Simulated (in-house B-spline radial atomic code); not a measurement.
# Fl⁸⁹⁺: ionisation energy by several methods

How far do functionals differ on the ionisation energy of Fl⁸⁹⁺? Each run solves Fl⁸⁹⁺ and then the next ion ([Ar] 3d6).

Method: scalar-relativistic (X2C), several functionals, spin-polarised; spherical all-electron atom at the radial basis limit. Code: in-house B-spline radial atomic code version 1.

## (1) Starting point

| Item | Value |
| --- | --- |
| element | flerovium (Z = 114) |
| charge | +89 |
| electrons | 25 |
| configuration | [Ar] 3d7 |
| nucleus | Fermi, rms radius 6.104 fm |

The outer shells:

[Ar] 3d7
```
[Ar] core
3d [↑↓][↑↓][↑ ][↑ ][↑ ]
```

Where spins are not typed, each open shell is filled with up spins first.

The configuration is taken from the isoelectronic series, and need not be the lowest at this charge.

## (2) AM05

Settings, as recorded:

```ini
Z = 114
electrons = 25.0
configuration = [Ar] 3d7
hamiltonian = x2c
method = am05
spin_polarised = True
nucleus = fermi
rms_radius = 6.103572572549927
mass_number = 290
atomic_mass = 290.191875
speed_of_light = 137.035999084
```

Results of the run (chosen fields of its result record, rounded):

```text
{
  "status": "converged",
  "scf [iteration, energy, orbital gradient]": [
    [1, -39660.8652864, 15.8],
    [2, -39751.8353639, 1.19],
    [3, -39752.5496245, 0.532],
    [4, -39752.6945001, 0.239],
    [5, -39752.7308747, 0.0241],
    [6, -39752.7312499, 1.77e-05],
    [7, -39752.7312499, 3.49e-07]
  ],
  "energy [hartree]": {"total": -39752.7312499, "kinetic": 61437.0185026, "nuclear": -105052.276146, "coulomb": 4281.68892564, "xc": -419.162531721},
  "orbitals [hartree, bohr; first row names the columns]": [
    ["name", "occ", "eps", "<r>", "<r^2>", "<1/r>", "r_max"],
    ["1s up", 1.0, -7647.0377, 0.0084092, 0.00010879, 247.49, 0.0038571],
    ["1s down", 1.0, -7647.022, 0.0084091, 0.00010878, 247.49, 0.0038571],
    ["2s up", 1.0, -1789.5574, 0.038391, 0.0018263, 62.658, 0.032752],
    ["2s down", 1.0, -1788.8544, 0.038377, 0.001825, 62.69, 0.032744],
    ["2p up", 3.0, -1420.5199, 0.039095, 0.001902, 33.963, 0.029666],
    ["2p down", 3.0, -1419.8263, 0.039076, 0.0019001, 33.979, 0.029655],
    ["3s up", 1.0, -665.08558, 0.10059, 0.011752, 21.458, 0.094907],
    ["3s down", 1.0, -664.01882, 0.10065, 0.011764, 21.434, 0.094929],
    ["3p up", 3.0, -563.67234, 0.10815, 0.013691, 13.86, 0.10182],
    ["3p down", 3.0, -562.69413, 0.10823, 0.01371, 13.845, 0.10186],
    ["3d up", 5.0, -500.79462, 0.10051, 0.01171, 11.828, 0.084351],
    ["3d down", 2.0, -499.6013, 0.10061, 0.011736, 11.819, 0.084417]
  ],
  "sum_r [bohr^k]": {"-1": 1032.938, "1": 1.882208, "2": 0.2030122},
  "radius_at_0.001 [bohr]": 0.3912,
  "radius_enclosing [bohr]": {"0.5": 0.07011, "0.9": 0.1402, "0.99": 0.202},
  "slater [hartree]": {
    "F0(3p up,3p up)": 8.3439,
    "F2(3p up,3p up)": 4.0384,
    "F0(3p up,3p down)": 8.3407,
    "F2(3p up,3p down)": 4.0374,
    "F0(3p up,3d up)": 8.5424,
    "F2(3p up,3d up)": 4.0589,
    "G1(3p up,3d up)": 4.416,
    "G3(3p up,3d up)": 2.9354,
    "F0(3p up,3d down)": 8.5387,
    "F2(3p up,3d down)": 4.0576,
    "F0(3p down,3p down)": 8.3375,
    "F2(3p down,3p down)": 4.0364,
    "F0(3p down,3d up)": 8.5392,
    "F2(3p down,3d up)": 4.0577,
    "F0(3p down,3d down)": 8.5355,
    "F2(3p down,3d down)": 4.0564,
    "G1(3p down,3d down)": 4.4165,
    "G3(3p down,3d down)": 2.9346,
    "F0(3d up,3d up)": 8.9972,
    "F2(3d up,3d up)": 4.6253,
    "F4(3d up,3d up)": 2.9864,
    "F0(3d up,3d down)": 8.9927,
    "F2(3d up,3d down)": 4.6222,
    "F4(3d up,3d down)": 2.9843,
    "F0(3d down,3d down)": 8.9882,
    "F2(3d down,3d down)": 4.6192,
    "F4(3d down,3d down)": 2.9821
  },
  "ionisation_energy [hartree]": 503.732016
}
```

It took 0.32 s on 1 thread, shared host.

The run also solves the next ion with the same method; the record keeps the difference, ionisation_energy. radius_at_0.001 is where the density falls to 0.001 electrons per bohr³.

Radial density 4πr²n(r) and radial functions P(r) = rR(r):

```
r (bohr)     4πr²n  3p down  3d down
0.000763     107.6   0.0659   0.0002
 0.00106     134.3   0.0986   0.0005
 0.00147     162.1   0.1478   0.0011
 0.00203     187.7   0.2213   0.0025
 0.00282     206.5   0.3337   0.0055
 0.00391     211.8   0.4994   0.0122
 0.00542     199.4   0.7369   0.0271
 0.00751     173.0   1.0593   0.0595
  0.0104     149.6   1.4576   0.1280
  0.0144     154.3   1.8693   0.2675
  0.0200     194.7   2.1345   0.5376
  0.0278     228.8   1.9588   1.0118
  0.0385     201.1   1.0366   1.7206
  0.0533     147.7  -0.6612   2.5653
  0.0740     155.8  -2.5143   3.1966
   0.103     160.1  -3.3126   3.0904
   0.142     79.92  -2.5088   2.1351
   0.197     13.59  -1.0498   0.9126
   0.273    0.5712  -0.2087   0.2024
   0.379  0.003559  -0.0150   0.0177
```

On the record's full grid the radial density has clear maxima near r = 0.0039, 0.028, 0.087 bohr.

X-ray form factor of the spherical density:

```csv
sinθ/λ (1/Å),f (electrons)
0,25.000
0.1,24.985
0.2,24.940
0.3,24.866
0.4,24.762
0.6,24.469
0.8,24.068
1,23.565
1.4,22.295
1.8,20.751
2.5,17.699
4,11.600
6,7.115
```

## (3) exchange-only LDA

Changes to the settings of step 2:

```diff
@@ -4,3 +4,3 @@
 hamiltonian = x2c
-method = am05
+method = lda,
 spin_polarised = True
```

Main fields:

```text
{
  "status": "converged",
  "scf [iteration, energy, orbital gradient]": [
    [1, -39652.4614603, 15.8],
    [2, -39743.3363501, 1.19],
    [3, -39744.0613754, 0.535],
    [4, -39744.2081491, 0.24],
    [5, -39744.2448978, 0.0245],
    [6, -39744.2452842, 1.42e-05],
    [7, -39744.2452842, 3.01e-07]
  ],
  "energy [hartree]": {"total": -39744.2452842, "kinetic": 61412.644266, "nuclear": -105027.68381, "coulomb": 4281.40881293, "xc": -410.61455306},
  "orbitals [hartree, bohr; first row names the columns]": [
    ["name", "occ", "eps", "<r>"],
    ["1s up", 1.0, -7646.2369, 0.0084111],
    ["1s down", 1.0, -7646.2175, 0.008411],
    ["2s up", 1.0, -1789.188, 0.038398],
    ["2s down", 1.0, -1788.4687, 0.038385],
    ["2p up", 3.0, -1420.4506, 0.039094],
    ["2p down", 3.0, -1419.7433, 0.039075],
    ["3s up", 1.0, -664.85624, 0.10061],
    ["3s down", 1.0, -663.76088, 0.10066],
    ["3p up", 3.0, -563.53437, 0.10816],
    ["3p down", 3.0, -562.527, 0.10824],
    ["3d up", 5.0, -500.65975, 0.10052],
    ["3d down", 2.0, -499.45757, 0.10061]
  ],
  "sum_r [bohr^k]": {"-1": 1032.629, "1": 1.882374, "2": 0.2030615},
  "ionisation_energy [hartree]": 503.590768
}
```

Wall time 0.13 s (1 thread, shared host).

## (4) RPBE

Changes to the settings of step 3:

```diff
@@ -4,3 +4,3 @@
 hamiltonian = x2c
-method = lda,
+method = rpbe,pbe
 spin_polarised = True
```

Main fields:

```text
{
  "status": "converged",
  "scf [iteration, energy, orbital gradient]": [
    [1, -39688.7940481, 16.0],
    [2, -39780.3439519, 1.17],
    [3, -39781.0517184, 0.527],
    [4, -39781.1955009, 0.237],
    [5, -39781.2316634, 0.0236],
    [6, -39781.2320327, 1.07e-05],
    [7, -39781.2320327, 2.04e-07]
  ],
  "energy [hartree]": {"total": -39781.2320327, "kinetic": 61539.4382623, "nuclear": -105155.744876, "coulomb": 4283.04419101, "xc": -447.969609671},
  "orbitals [hartree, bohr; first row names the columns]": [
    ["name", "occ", "eps", "<r>"],
    ["1s up", 1.0, -7654.1317, 0.0083996],
    ["1s down", 1.0, -7654.1271, 0.0083996],
    ["2s up", 1.0, -1791.058, 0.038358],
    ["2s down", 1.0, -1790.3916, 0.038343],
    ["2p up", 3.0, -1420.8114, 0.039086],
    ["2p down", 3.0, -1420.1516, 0.039065],
    ["3s up", 1.0, -665.58474, 0.10053],
    ["3s down", 1.0, -664.50116, 0.10059],
    ["3p up", 3.0, -563.84846, 0.10812],
    ["3p down", 3.0, -562.86181, 0.10821],
    ["3d up", 5.0, -500.86992, 0.10051],
    ["3d down", 2.0, -499.65346, 0.10062]
  ],
  "sum_r [bohr^k]": {"-1": 1034.165, "1": 1.881862, "2": 0.2029535},
  "ionisation_energy [hartree]": 503.780546
}
```

Wall time 0.14 s (1 thread, shared host).

## (5) LDA (VWN5)

Changes to the settings of step 4:

```diff
@@ -4,3 +4,3 @@
 hamiltonian = x2c
-method = rpbe,pbe
+method = lda,vwn
 spin_polarised = True
```

Main fields:

```text
{
  "status": "converged",
  "scf [iteration, energy, orbital gradient]": [
    [1, -39656.1048448, 15.8],
    [2, -39747.0321437, 1.19],
    [3, -39747.7570797, 0.535],
    [4, -39747.9038487, 0.24],
    [5, -39747.9406011, 0.0245],
    [6, -39747.9409872, 1.44e-05],
    [7, -39747.9409872, 3.02e-07]
  ],
  "energy [hartree]": {"total": -39747.9409872, "kinetic": 61413.708889, "nuclear": -105028.835759, "coulomb": 4281.50313087, "xc": -414.317248184},
  "orbitals [hartree, bohr; first row names the columns]": [
    ["name", "occ", "eps", "<r>"],
    ["1s up", 1.0, -7646.4333, 0.0084111],
    ["1s down", 1.0, -7646.4139, 0.0084109],
    ["2s up", 1.0, -1789.3496, 0.038397],
    ["2s down", 1.0, -1788.642, 0.038385],
    ["2p up", 3.0, -1420.6102, 0.039093],
    ["2p down", 3.0, -1419.9147, 0.039075],
    ["3s up", 1.0, -664.98941, 0.10061],
    ["3s down", 1.0, -663.92122, 0.10066],
    ["3p up", 3.0, -563.6651, 0.10816],
    ["3p down", 3.0, -562.68415, 0.10823],
    ["3d up", 5.0, -500.79054, 0.10051],
    ["3d down", 2.0, -499.61691, 0.10061]
  ],
  "sum_r [bohr^k]": {"-1": 1032.64, "1": 1.882319, "2": 0.2030477},
  "ionisation_energy [hartree]": 503.753515
}
```

Run time: 0.14 s. Hardware: 1 thread, shared host.

## (6) BLYP

Changes to the settings of step 5:

```diff
@@ -4,3 +4,3 @@
 hamiltonian = x2c
-method = lda,vwn
+method = b88,lyp
 spin_polarised = True
```

Main fields:

```text
{
  "status": "converged",
  "scf [iteration, energy, orbital gradient]": [
    [1, -39688.2231372, 15.9],
    [2, -39779.8455009, 1.18],
    [3, -39780.5625856, 0.531],
    [4, -39780.7080751, 0.239],
    [5, -39780.7446068, 0.024],
    [6, -39780.7449839, 1.05e-05],
    [7, -39780.7449839, 2.06e-07]
  ],
  "energy [hartree]": {"total": -39780.7449839, "kinetic": 61530.6735597, "nuclear": -105147.099614, "coulomb": 4283.14271247, "xc": -447.461641837},
  "orbitals [hartree, bohr; first row names the columns]": [
    ["name", "occ", "eps", "<r>"],
    ["1s up", 1.0, -7654.3432, 0.0084004],
    ["1s down", 1.0, -7654.3355, 0.0084003],
    ["2s up", 1.0, -1791.0452, 0.03836],
    ["2s down", 1.0, -1790.3751, 0.038346],
    ["2p up", 3.0, -1420.9589, 0.039083],
    ["2p down", 3.0, -1420.2973, 0.039063],
    ["3s up", 1.0, -665.53424, 0.10054],
    ["3s down", 1.0, -664.44591, 0.10059],
    ["3p up", 3.0, -563.8511, 0.10813],
    ["3p down", 3.0, -562.85593, 0.10821],
    ["3d up", 5.0, -500.87414, 0.10051],
    ["3d down", 2.0, -499.66846, 0.10061]
  ],
  "sum_r [bohr^k]": {"-1": 1034.044, "1": 1.881827, "2": 0.2029498},
  "ionisation_energy [hartree]": 503.80113
}
```

It took 0.13 s on 1 thread, shared host.

## (7) The ladder

| method | rung | total energy (hartree) | ΔSCF (eV) | −ε highest (eV) |
| --- | --- | --- | --- | --- |
| exchange-only LDA | LDA | -39744.2453 | 13703.4 | 13590.9 (3d down) |
| LDA (VWN5) | LDA | -39747.9410 | 13707.8 | 13595.3 (3d down) |
| AM05 | GGA | -39752.7312 | 13707.2 | 13594.8 (3d down) |
| RPBE | GGA | -39781.2320 | 13708.6 | 13596.3 (3d down) |
| BLYP | GGA | -39780.7450 | 13709.1 | 13596.7 (3d down) |

What this shows: For the ionisation energy the methods span 5.7 eV, from exchange-only LDA (13703.4 eV) to BLYP (13709.1 eV), which is 0.042 % of the mean. No tabulated value is at hand. Relativistic terms that a run leaves out are large in so heavy an atom.

Members of this set that are not shown: 2 used exact exchange with fractional occupations of an open shell, which is unsound here.

Cost against accuracy (CPU time on one thread of a shared host; * marks runs that also wrote radial tables):

| method | CPU time |
| --- | --- |
| exchange-only LDA* | 0.13 s |
| BLYP | 0.13 s |
| LDA (VWN5) | 0.14 s |
| RPBE* | 0.14 s |
| AM05* | 0.32 s |
